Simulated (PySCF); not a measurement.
# FeH12O6 (+3): ligand-field states, spin distribution

What do calculations give for the ligand-field states, spin distribution of FeH12O6 (+3)?

Programs: PySCF 2.14.0, with routines of our own; each step states its level. All values are computed. Atoms count from 0.

### 1 The system as given

19 atoms, charge 3, states of the metal's open shell are computed; geometry from: model start, shaken.

### 2 Relaxing the molecule at PBE0-D3(BJ)/def2-SVP

Job settings and geometry (Å):

```
{"job": {"xc": "PBE0", "basis": "def2-SVP", "d3": "d3bj", "grid": 1, "maxiter": 45, "solvent": "water", "kind": "geom"}, "charge": 3, "metal": "Fe", "open_shell": "d5"}
Fe     0.000020     0.004480    -0.004110
O     -0.013360    -0.006820     1.990130
H      0.775900     0.020100     2.572620
H     -0.784310     0.007350     2.585350
O      0.001580    -0.013960    -2.005440
H      0.785430    -0.020160    -2.586860
H     -0.803520    -0.019340    -2.607630
O      2.001470    -0.019010     0.004070
H      2.582350     0.772200    -0.037750
H      2.571920    -0.775730     0.001700
O     -2.027950    -0.007170    -0.014680
H     -2.592130     0.790910    -0.012110
H     -2.580490    -0.761730    -0.008750
O     -0.001680     2.006660     0.000960
H     -0.018380     2.581140     0.795380
H     -0.023210     2.592890    -0.773210
O     -0.009620    -1.974990     0.011430
H     -0.017990    -2.578880     0.783650
H     -0.002830    -2.569760    -0.776000
```

Command:

```bash
OMP_NUM_THREADS=1 python lf_run.py task.json out
```

The driver reads the jobs from task.json and runs them one after another.

Log:

```text
step   0  E = -1720.72106755  max force = 0.038526
step   1  E = -1720.72539783  max force = 0.004190
step   2  E = -1720.72554954  max force = 0.001516
step   3  E = -1720.72559566  max force = 0.000722
step   4  E = -1720.72560189  max force = 0.000419
optimisation converged
```

Run time: 3.7 min. Hardware: 1 thread of Arm Neoverse V2, shared host; peak memory 1.4 GiB.

Relaxation path:

| step | energy from step 0 (eV) | largest force component (eV/Å) |
| --- | --- | --- |
| 0 | 0.0000 | 1.9811 |
| 1 | -0.1178 | 0.2155 |
| 2 | -0.1220 | 0.0780 |
| 3 | -0.1232 | 0.0371 |
| 4 | -0.1234 | 0.0215 |

Close pairs (by a distance rule), those that changed most:

| bond | before (Å) | after (Å) | change (Å) |
| --- | --- | --- | --- |
| O10–H12 | 0.935 | 0.972 | +0.037 |
| O4–H6 | 1.005 | 0.972 | -0.034 |
| Fe0–O10 | 2.028 | 2.000 | -0.028 |
| O7–H9 | 0.948 | 0.972 | +0.024 |
| Fe0–O16 | 1.980 | 2.002 | +0.022 |
| O16–H18 | 0.987 | 0.972 | -0.015 |
| O7–H8 | 0.982 | 0.972 | -0.011 |
| O1–H2 | 0.981 | 0.972 | -0.009 |

Where it ended (Å):

```xyz
19

Fe   -0.00444    0.00202   -0.00378
O    -0.00734   -0.00130    1.99703
H     0.78248    0.02501    2.56268
H    -0.79870    0.01530    2.56084
O    -0.00464   -0.00060   -2.00388
H     0.78550   -0.00318   -2.56968
H    -0.79604   -0.00153   -2.56794
O     1.99470   -0.00329   -0.00044
H     2.56201    0.78500   -0.03735
H     2.55692   -0.79608   -0.00810
O    -2.00430    0.00118   -0.00917
H    -2.57080    0.79086   -0.00281
H    -2.56777   -0.79081   -0.00461
O    -0.00298    2.00167   -0.00243
H    -0.01659    2.56566    0.78896
H    -0.02581    2.56739   -0.79238
O    -0.01273   -1.99977    0.00240
H    -0.01806   -2.56145    0.79535
H    -0.00823   -2.56791   -0.78595
```

| at the end point | value |
| --- | --- |
| rotational constants (GHz, main isotopes) | 1.610, 1.609, 1.608 |
| ⟨S²⟩ | 8.754 |

### 3 Ligand-field states: state-averaged CASSCF in water

Job settings and geometry (Å):

```
{"job": {"kind": "lf", "basis": {"metal": "x2c-TZVPall", "ligand": "x2c-SVPall"}, "nevpt": true, "solvent": "water"}, "charge": 3, "metal": "Fe", "open_shell": "d5"}
Fe     0.000000     0.000000     0.000000
O     -0.000000     2.000223    -0.000000
H     -0.000000     2.565097     0.790680
H     -0.000000     2.565097    -0.790680
O      0.000000    -2.000223     0.000000
H      0.000000    -2.565097     0.790680
H      0.000000    -2.565097    -0.790680
O      0.000000     0.000000     2.000223
H      0.790680     0.000000     2.565097
H     -0.790680    -0.000000     2.565097
O     -0.000000    -0.000000    -2.000223
H      0.790680     0.000000    -2.565097
H     -0.790680    -0.000000    -2.565097
O      2.000223     0.000000     0.000000
H      2.565097     0.790680     0.000000
H      2.565097    -0.790680     0.000000
O     -2.000223    -0.000000    -0.000000
H     -2.565097     0.790680    -0.000000
H     -2.565097    -0.790680    -0.000000
```

Level: state-averaged CASSCF of the metal d shell, SC-NEVPT2 on the averaged canonical orbitals, state-interaction spin-orbit coupling.

Log:

```text
basis functions 192, electrons 83, active (5e, 5o)
stage 1: DIIS on the effective Fock matrix, level shift 0.30
cycle   1  E = -1726.0448190197  dE = -1.726e+03  max|g| = 6.679e-01
cycle   2  E = -1724.8018025697  dE =  1.243e+00  max|g| = 1.403e+00
cycle   3  E = -1725.1557545235  dE = -3.540e-01  max|g| = 1.766e+00
cycle   4  E = -1726.8014805559  dE = -1.646e+00  max|g| = 2.958e-01
cycle   5  E = -1726.9690939744  dE = -1.676e-01  max|g| = 7.174e-02
cycle   6  E = -1726.9248822467  dE =  4.421e-02  max|g| = 1.339e-01
cycle   7  E = -1726.8322499356  dE =  9.263e-02  max|g| = 2.508e-01
cycle   8  E = -1726.3665699599  dE =  4.657e-01  max|g| = 6.499e-01
cycle   9  E = -1725.6876391773  dE =  6.789e-01  max|g| = 1.050e+00
cycle  10  E = -1724.1416787308  dE =  1.546e+00  max|g| = 1.266e+00
cycle  11  E = -1723.7881075299  dE =  3.536e-01  max|g| = 1.189e+00
cycle  12  E = -1724.2259149418  dE = -4.378e-01  max|g| = 1.032e+00
cycle  13  E = -1724.6406824751  dE = -4.148e-01  max|g| = 9.396e-01
cycle  14  E = -1724.9061821865  dE = -2.655e-01  max|g| = 9.389e-01
cycle  15  E = -1725.1105752811  dE = -2.044e-01  max|g| = 8.065e-01
stage 2: quasi-Newton rotations from the point of smallest gradient
cycle  17  E = -1726.9897708659  dE = -2.068e-02  max|g| = 3.107e-02
cycle  18  E = -1726.9912753061  dE = -1.504e-03  max|g| = 2.055e-02
cycle  19  E = -1726.9917788749  dE = -5.036e-04  max|g| = 1.688e-03
cycle  20  E = -1726.9917889503  dE = -1.008e-05  max|g| = 6.601e-04
cycle  21  E = -1726.9917902977  dE = -1.347e-06  max|g| = 1.771e-04
cycle  22  E = -1726.9917903906  dE = -9.285e-08  max|g| = 3.598e-05
cycle  23  E = -1726.9917903955  dE = -4.883e-09  max|g| = 8.060e-06
converged average energy = -1726.9917903955

 mult deg   label        CASSCF/cm-1   NEVPT2/cm-1
   6   1   6Ag                 0.0           0.0
   4   3   4Tg             25395.3       19201.8
   2   3   2Tg             33537.1       23554.2
   4   3   4Tg             31067.3       26029.4
   4   1   4Ag             33518.2       30926.8
   4   2   4Eg             33859.4       31239.9
   4   3   4Tg             39726.4       34554.1
   2   1   2Ag             41061.9       34688.0
   2   3   2Tg             41055.5       34807.5
   2   3   2Tg             43033.5       36773.1
   4   2   4Eg             41977.0       37336.2
   2   2   2Eg             45094.3       39448.0
   2   3   2Tg             51682.5       43540.0
   4   3   4Tg             46526.7       44389.6
   2   1   2Ag             47815.5       44902.7
   2   2   2Eg             51199.4       45386.4
   2   3   2Tg             50876.5       46486.2
   2   3   2Tg             55711.6       48293.4
   4   1   4Ag             56007.8       49348.9
   2   1   2Ag             58892.5       51342.8
   2   2   2Eg             59197.6       52940.7
   2   3   2Tg             58626.1       53286.0
   4   3   4Tg             58774.8       53529.3
   2   3   2Tg             61876.9       54099.7
   2   1   2Ag             60341.4       56336.0
   2   3   2Tg             61734.3       56337.4
   4   3   4Tg             62582.6       59017.4
   2   1   2Ag             70712.3       61041.2
   2   2   2Eg             66166.3       61779.8
   2   3   2Tg             66779.1       62746.9
   2   3   2Tg             68623.8       63366.3
   2   3   2Tg             66862.9       63680.2
   2   1   2Ag             69469.7       64039.8
   2   2   2Eg             82541.6       74017.1
   2   3   2Tg             75491.9       74447.8
   2   3   2Tg             83769.4       75415.1
   2   2   2Eg             87986.6       77206.8
   2   3   2Tg             90607.7       81374.8
   2   3   2Tg             92494.5       84351.2
   2   1   2Ag             94301.0       86743.2
   2   3   2Tg            110168.7       96574.5
   2   3   2Tg            119539.1      105577.4
   2   2   2Eg            121355.6      107898.0

spin-orbit levels / cm-1
      0.01  x6  6Ag 1.00
  19054.05  x2  4Tg 0.97
  19129.21  x4  4Tg 0.99
  19233.67  x4  4Tg 1.00
  19302.97  x2  4Tg 1.00
  23169.57  x2  2Tg 0.96
  23806.29  x4  2Tg 0.97
  25922.59  x2  4Tg 0.99
  26028.75  x4  4Tg 0.98
  26107.52  x2  4Tg 1.00
  26113.09  x4  4Tg 1.00
  30902.23  x4  4Ag 0.98
  31220.05  x2  4Eg 0.99
  31223.41  x4  4Eg 0.98
  31227.28  x2  4Eg 0.99
  34329.93  x4  4Tg 0.98
  34340.00  x2  4Tg 0.98
  34440.89  x2  2Ag 0.61 4Tg 0.38
  34690.48  x4  4Tg 0.85 2Tg 0.15
```

Wall time 21 s (1 thread of Arm Neoverse V2, shared host); peak memory 0.9 GiB.

Key values:

| quantity | value |
| --- | --- |
| spin-orbit constant ζ | 442 cm⁻¹ |

Powder susceptibility:

| T (K) | χT (cm³ K/mol) | μ(eff) |
| --- | --- | --- |
| 2 | 4.384 | 5.92 |
| 5 | 4.384 | 5.92 |
| 10 | 4.384 | 5.92 |
| 20 | 4.384 | 5.92 |
| 30 | 4.384 | 5.92 |
| 50 | 4.384 | 5.92 |
| 75 | 4.384 | 5.92 |
| 100 | 4.384 | 5.92 |
| 150 | 4.384 | 5.92 |
| 200 | 4.384 | 5.92 |
| 250 | 4.384 | 5.92 |
| 300 | 4.384 | 5.92 |

Orbitals, density, ELF and potential are computed afterwards from the orbital file.

The spin density lies nearest to Fe0 93 %.

### 4 Spin distribution: unrestricted DFT, spin states

The job, as its differences from that of step 3:

```diff
@@ -1,2 +1,2 @@
-{"job": {"kind": "lf", "basis": {"metal": "x2c-TZVPall", "ligand": "x2c-SVPall"}, "nevpt": true, "solvent": "water"}, "charge": 3, "metal": "Fe", "open_shell": "d5"}
+{"job": {"kind": "spin", "xc": "BP86"}, "charge": 3, "metal": "Fe", "open_shell": "d5"}
 Fe     0.000000     0.000000     0.000000
```

Level: unrestricted DFT energies of the spin multiplicities at one geometry, beside CASSCF and NEVPT2 of the metal shell.

Log:

```text
multiplicity 6
final grid: 144968 points
cycle   1  E = -1729.2141340299  dE =  1.749e+00  |g| = 2.623e+00  |ddm| = 1.393e+00
cycle   2  E = -1714.0822601355  dE =  1.513e+01  |g| = 5.582e+00  |ddm| = 5.237e+00
cycle   3  E = -1729.4936986880  dE = -1.541e+01  |g| = 2.343e+00  |ddm| = 5.207e+00
cycle   4  E = -1730.7020751799  dE = -1.208e+00  |g| = 9.895e-01  |ddm| = 1.159e+00
cycle   5  E = -1730.9783891314  dE = -2.763e-01  |g| = 4.760e-01  |ddm| = 8.539e-01
cycle   6  E = -1731.0565174337  dE = -7.813e-02  |g| = 1.575e-01  |ddm| = 3.274e-01
cycle   7  E = -1731.0630522791  dE = -6.535e-03  |g| = 7.753e-02  |ddm| = 1.397e-01
cycle   8  E = -1731.0651837246  dE = -2.131e-03  |g| = 1.717e-02  |ddm| = 5.689e-02
cycle   9  E = -1731.0653064893  dE = -1.228e-04  |g| = 5.802e-03  |ddm| = 1.695e-02
cycle  10  E = -1731.0653184997  dE = -1.201e-05  |g| = 5.932e-04  |ddm| = 3.265e-03
cycle  11  E = -1731.0653186082  dE = -1.085e-07  |g| = 3.186e-04  |ddm| = 5.457e-04
converged SCF energy = -1731.0653186082
multiplicity 2
final grid: 144968 points
cycle   1  E = -1729.1912509273  dE =  1.694e+00  |g| = 2.630e+00  |ddm| = 1.539e+00
cycle   2  E = -1714.1469971592  dE =  1.504e+01  |g| = 5.551e+00  |ddm| = 4.955e+00
cycle   3  E = -1730.1006032985  dE = -1.595e+01  |g| = 1.857e+00  |ddm| = 4.906e+00
cycle   4  E = -1730.6651875698  dE = -5.646e-01  |g| = 9.650e-01  |ddm| = 1.382e+00
cycle   5  E = -1729.6541997706  dE =  1.011e+00  |g| = 1.960e+00  |ddm| = 1.759e+00
cycle   6  E = -1730.8980188552  dE = -1.244e+00  |g| = 5.600e-01  |ddm| = 1.464e+00
cycle   7  E = -1730.9613052088  dE = -6.329e-02  |g| = 4.124e-01  |ddm| = 1.083e+00
cycle   8  E = -1731.0222176636  dE = -6.091e-02  |g| = 1.420e-01  |ddm| = 9.550e-01
cycle   9  E = -1731.0272881657  dE = -5.071e-03  |g| = 8.136e-02  |ddm| = 4.505e-01
cycle  10  E = -1731.0302699414  dE = -2.982e-03  |g| = 4.447e-02  |ddm| = 1.764e-01
cycle  11  E = -1731.0315406869  dE = -1.271e-03  |g| = 2.430e-02  |ddm| = 1.549e-01
cycle  12  E = -1731.0321420840  dE = -6.014e-04  |g| = 2.004e-02  |ddm| = 6.560e-02
cycle  13  E = -1731.0325698814  dE = -4.278e-04  |g| = 1.651e-02  |ddm| = 6.042e-02
cycle  14  E = -1731.0331368196  dE = -5.669e-04  |g| = 1.208e-02  |ddm| = 9.494e-02
cycle  15  E = -1731.0336584984  dE = -5.217e-04  |g| = 5.302e-03  |ddm| = 1.660e-01
cycle  16  E = -1731.0336865945  dE = -2.810e-05  |g| = 4.143e-03  |ddm| = 1.465e-02
cycle  17  E = -1731.0336761629  dE =  1.043e-05  |g| = 2.373e-03  |ddm| = 2.065e-02
cycle  18  E = -1731.0337025734  dE = -2.641e-05  |g| = 2.127e-03  |ddm| = 1.589e-02
cycle  19  E = -1731.0337201532  dE = -1.758e-05  |g| = 1.844e-03  |ddm| = 1.249e-02
cycle  20  E = -1731.0337525346  dE = -3.238e-05  |g| = 1.142e-03  |ddm| = 3.039e-02
cycle  21  E = -1731.0337642482  dE = -1.171e-05  |g| = 1.190e-03  |ddm| = 2.242e-02
cycle  22  E = -1731.0337662669  dE = -2.019e-06  |g| = 7.318e-04  |ddm| = 3.353e-03
cycle  23  E = -1731.0337676895  dE = -1.423e-06  |g| = 7.006e-04  |ddm| = 2.830e-03
cycle  24  E = -1731.0337763258  dE = -8.636e-06  |g| = 6.138e-04  |ddm| = 1.782e-02
cycle  25  E = -1731.0337845635  dE = -8.238e-06  |g| = 5.639e-04  |ddm| = 2.029e-02
cycle  26  E = -1731.0337884961  dE = -3.933e-06  |g| = 4.653e-04  |ddm| = 1.139e-02
cycle  27  E = -1731.0337910040  dE = -2.508e-06  |g| = 4.038e-04  |ddm| = 6.937e-03
cycle  28  E = -1731.0337930984  dE = -2.094e-06  |g| = 4.011e-04  |ddm| = 5.287e-03
cycle  29  E = -1731.0337938222  dE = -7.237e-07  |g| = 3.922e-04  |ddm| = 2.057e-03
converged SCF energy = -1731.0337938222
```

Wall time 63 s (1 thread of Arm Neoverse V2, shared host); peak memory 1 GiB.

Warnings kept with the result: spin contamination in a lower multiplicity.

### 5 Spin distribution: unrestricted DFT, spin states

The job, as its differences from that of step 4:

```diff
@@ -1,2 +1,2 @@
-{"job": {"kind": "spin", "xc": "BP86"}, "charge": 3, "metal": "Fe", "open_shell": "d5"}
+{"job": {"kind": "spin", "xc": "TPSSh"}, "charge": 3, "metal": "Fe", "open_shell": "d5"}
 Fe     0.000000     0.000000     0.000000
```

With the program's defaults for keys left out, this is: unrestricted DFT energies of the spin multiplicities at one geometry, beside CASSCF and NEVPT2 of the metal shell.

Log:

```text
multiplicity 6
final grid: 144968 points
cycle   1  E = -1730.6771652094  dE =  1.077e-01  |g| = 7.676e-01  |ddm| = 7.415e-01
cycle   2  E = -1729.9366114399  dE =  7.406e-01  |g| = 1.846e+00  |ddm| = 1.385e+00
cycle   3  E = -1730.8282814997  dE = -8.917e-01  |g| = 2.446e-01  |ddm| = 9.864e-01
cycle   4  E = -1730.8482827821  dE = -2.000e-02  |g| = 2.605e-02  |ddm| = 1.763e-01
cycle   5  E = -1730.8485408244  dE = -2.580e-04  |g| = 1.261e-02  |ddm| = 2.600e-02
cycle   6  E = -1730.8485886350  dE = -4.781e-05  |g| = 4.782e-03  |ddm| = 7.560e-03
cycle   7  E = -1730.8485975328  dE = -8.898e-06  |g| = 5.503e-04  |ddm| = 3.589e-03
cycle   8  E = -1730.8485976636  dE = -1.308e-07  |g| = 1.176e-04  |ddm| = 5.147e-04
converged SCF energy = -1730.8485976636
multiplicity 2
final grid: 144968 points
cycle   1  E = -1730.5389167320  dE =  1.632e-01  |g| = 9.794e-01  |ddm| = 8.301e-01
cycle   2  E = -1718.3346017534  dE =  1.220e+01  |g| = 3.936e+00  |ddm| = 4.928e+00
cycle   3  E = -1729.8350265338  dE = -1.150e+01  |g| = 1.930e+00  |ddm| = 5.001e+00
cycle   4  E = -1730.7642681899  dE = -9.292e-01  |g| = 3.581e-01  |ddm| = 6.880e-01
cycle   5  E = -1730.7940329942  dE = -2.976e-02  |g| = 1.976e-01  |ddm| = 2.331e-01
cycle   6  E = -1730.8059830496  dE = -1.195e-02  |g| = 5.975e-02  |ddm| = 1.026e-01
cycle   7  E = -1730.8074019266  dE = -1.419e-03  |g| = 2.573e-02  |ddm| = 5.205e-02
cycle   8  E = -1730.8080230014  dE = -6.211e-04  |g| = 8.484e-03  |ddm| = 3.869e-02
cycle   9  E = -1730.8084294210  dE = -4.064e-04  |g| = 7.334e-03  |ddm| = 3.776e-02
cycle  10  E = -1730.8092834164  dE = -8.540e-04  |g| = 6.182e-03  |ddm| = 1.059e-01
cycle  11  E = -1730.8096332101  dE = -3.498e-04  |g| = 3.416e-03  |ddm| = 9.140e-02
cycle  12  E = -1730.8096559179  dE = -2.271e-05  |g| = 2.062e-03  |ddm| = 7.676e-03
cycle  13  E = -1730.8096809211  dE = -2.500e-05  |g| = 1.660e-03  |ddm| = 1.204e-02
cycle  14  E = -1730.8097182854  dE = -3.736e-05  |g| = 1.055e-03  |ddm| = 2.484e-02
cycle  15  E = -1730.8097287283  dE = -1.044e-05  |g| = 1.871e-03  |ddm| = 9.876e-03
cycle  16  E = -1730.8097333270  dE = -4.599e-06  |g| = 6.978e-04  |ddm| = 4.925e-03
cycle  17  E = -1730.8097386788  dE = -5.352e-06  |g| = 7.081e-04  |ddm| = 5.389e-03
cycle  18  E = -1730.8097415306  dE = -2.852e-06  |g| = 6.660e-04  |ddm| = 2.922e-03
cycle  19  E = -1730.8097449750  dE = -3.444e-06  |g| = 6.588e-04  |ddm| = 3.505e-03
cycle  20  E = -1730.8097472383  dE = -2.263e-06  |g| = 6.557e-04  |ddm| = 2.323e-03
cycle  21  E = -1730.8097543438  dE = -7.106e-06  |g| = 6.530e-04  |ddm| = 7.298e-03
cycle  22  E = -1730.8097580155  dE = -3.672e-06  |g| = 6.539e-04  |ddm| = 3.770e-03
cycle  23  E = -1730.8097571185  dE =  8.971e-07  |g| = 6.539e-04  |ddm| = 9.245e-04
converged SCF energy = -1730.8097571185
```

Run time: 1.8 min. Hardware: 1 thread of Arm Neoverse V2, shared host; peak memory 1.1 GiB.

Warnings kept with the result: spin contamination in a lower multiplicity.

### 6 Spin distribution: unrestricted DFT, spin states

The job, as its differences from that of step 5:

```diff
@@ -1,2 +1,2 @@
-{"job": {"kind": "spin", "xc": "TPSSh"}, "charge": 3, "metal": "Fe", "open_shell": "d5"}
+{"job": {"kind": "spin", "xc": "B3LYP"}, "charge": 3, "metal": "Fe", "open_shell": "d5"}
 Fe     0.000000     0.000000     0.000000
```

Method: unrestricted DFT energies of the spin multiplicities at one geometry, beside CASSCF and NEVPT2 of the metal shell.

Log:

```text
multiplicity 6
final grid: 144968 points
cycle   1  E = -1730.8363171192  dE = -7.928e-03  |g| = 4.411e-01  |ddm| = 6.123e-01
cycle   2  E = -1730.6942493748  dE =  1.421e-01  |g| = 8.784e-01  |ddm| = 6.751e-01
cycle   3  E = -1730.8901813581  dE = -1.959e-01  |g| = 7.068e-02  |ddm| = 4.022e-01
cycle   4  E = -1730.8918086084  dE = -1.627e-03  |g| = 2.312e-02  |ddm| = 6.475e-02
cycle   5  E = -1730.8919812610  dE = -1.727e-04  |g| = 6.224e-03  |ddm| = 1.519e-02
cycle   6  E = -1730.8919976069  dE = -1.635e-05  |g| = 7.654e-04  |ddm| = 5.170e-03
cycle   7  E = -1730.8919978902  dE = -2.833e-07  |g| = 2.940e-04  |ddm| = 6.784e-04
converged SCF energy = -1730.8919978902
multiplicity 2
final grid: 144968 points
cycle   1  E = -1730.7381871192  dE =  4.081e-03  |g| = 6.018e-01  |ddm| = 6.859e-01
cycle   2  E = -1730.2424662840  dE =  4.957e-01  |g| = 1.516e+00  |ddm| = 9.532e-01
cycle   3  E = -1730.8352854553  dE = -5.928e-01  |g| = 1.203e-01  |ddm| = 6.370e-01
cycle   4  E = -1730.8402754293  dE = -4.990e-03  |g| = 2.809e-02  |ddm| = 9.850e-02
cycle   5  E = -1730.8406460867  dE = -3.707e-04  |g| = 1.133e-02  |ddm| = 2.389e-02
cycle   6  E = -1730.8408229542  dE = -1.769e-04  |g| = 5.670e-03  |ddm| = 1.864e-02
cycle   7  E = -1730.8410243259  dE = -2.014e-04  |g| = 4.683e-03  |ddm| = 2.611e-02
cycle   8  E = -1730.8411849411  dE = -1.606e-04  |g| = 4.383e-03  |ddm| = 2.229e-02
cycle   9  E = -1730.8413907640  dE = -2.058e-04  |g| = 4.056e-03  |ddm| = 3.048e-02
cycle  10  E = -1730.8420719323  dE = -6.812e-04  |g| = 9.832e-03  |ddm| = 2.447e-01
cycle  11  E = -1730.8421332907  dE = -6.136e-05  |g| = 5.690e-03  |ddm| = 2.167e-02
cycle  12  E = -1730.8421407411  dE = -7.450e-06  |g| = 2.026e-03  |ddm| = 4.845e-02
cycle  13  E = -1730.8421665943  dE = -2.585e-05  |g| = 1.107e-03  |ddm| = 2.019e-02
cycle  14  E = -1730.8421742201  dE = -7.626e-06  |g| = 2.134e-03  |ddm| = 2.560e-02
cycle  15  E = -1730.8421835851  dE = -9.365e-06  |g| = 1.202e-03  |ddm| = 5.638e-03
cycle  16  E = -1730.8421890540  dE = -5.469e-06  |g| = 7.860e-04  |ddm| = 1.131e-02
cycle  17  E = -1730.8421936268  dE = -4.573e-06  |g| = 5.133e-04  |ddm| = 6.101e-03
cycle  18  E = -1730.8421968789  dE = -3.252e-06  |g| = 4.546e-04  |ddm| = 4.654e-03
cycle  19  E = -1730.8421991990  dE = -2.320e-06  |g| = 4.280e-04  |ddm| = 3.724e-03
cycle  20  E = -1730.8422015999  dE = -2.401e-06  |g| = 3.734e-04  |ddm| = 4.056e-03
cycle  21  E = -1730.8422040136  dE = -2.414e-06  |g| = 3.587e-04  |ddm| = 4.141e-03
cycle  22  E = -1730.8422051724  dE = -1.159e-06  |g| = 3.430e-04  |ddm| = 2.064e-03
cycle  23  E = -1730.8422081083  dE = -2.936e-06  |g| = 3.398e-04  |ddm| = 5.400e-03
cycle  24  E = -1730.8422100012  dE = -1.893e-06  |g| = 3.201e-04  |ddm| = 3.637e-03
cycle  25  E = -1730.8422123384  dE = -2.337e-06  |g| = 3.290e-04  |ddm| = 4.507e-03
cycle  26  E = -1730.8422146216  dE = -2.283e-06  |g| = 3.050e-04  |ddm| = 4.525e-03
cycle  27  E = -1730.8422176367  dE = -3.015e-06  |g| = 3.025e-04  |ddm| = 6.069e-03
cycle  28  E = -1730.8422205341  dE = -2.897e-06  |g| = 2.964e-04  |ddm| = 5.914e-03
cycle  29  E = -1730.8422232193  dE = -2.685e-06  |g| = 2.922e-04  |ddm| = 5.536e-03
cycle  30  E = -1730.8422293786  dE = -6.159e-06  |g| = 2.835e-04  |ddm| = 1.326e-02
cycle  31  E = -1730.8422310610  dE = -1.682e-06  |g| = 2.833e-04  |ddm| = 3.668e-03
cycle  32  E = -1730.8422369494  dE = -5.888e-06  |g| = 2.713e-04  |ddm| = 1.346e-02
cycle  33  E = -1730.8422384667  dE = -1.517e-06  |g| = 2.717e-04  |ddm| = 3.473e-03
cycle  34  E = -1730.8422394399  dE = -9.731e-07  |g| = 2.692e-04  |ddm| = 2.195e-03
converged SCF energy = -1730.8422394399
```

Wall time 87 s (1 thread of Arm Neoverse V2, shared host); peak memory 1.1 GiB.

[end of part 1 of 2]
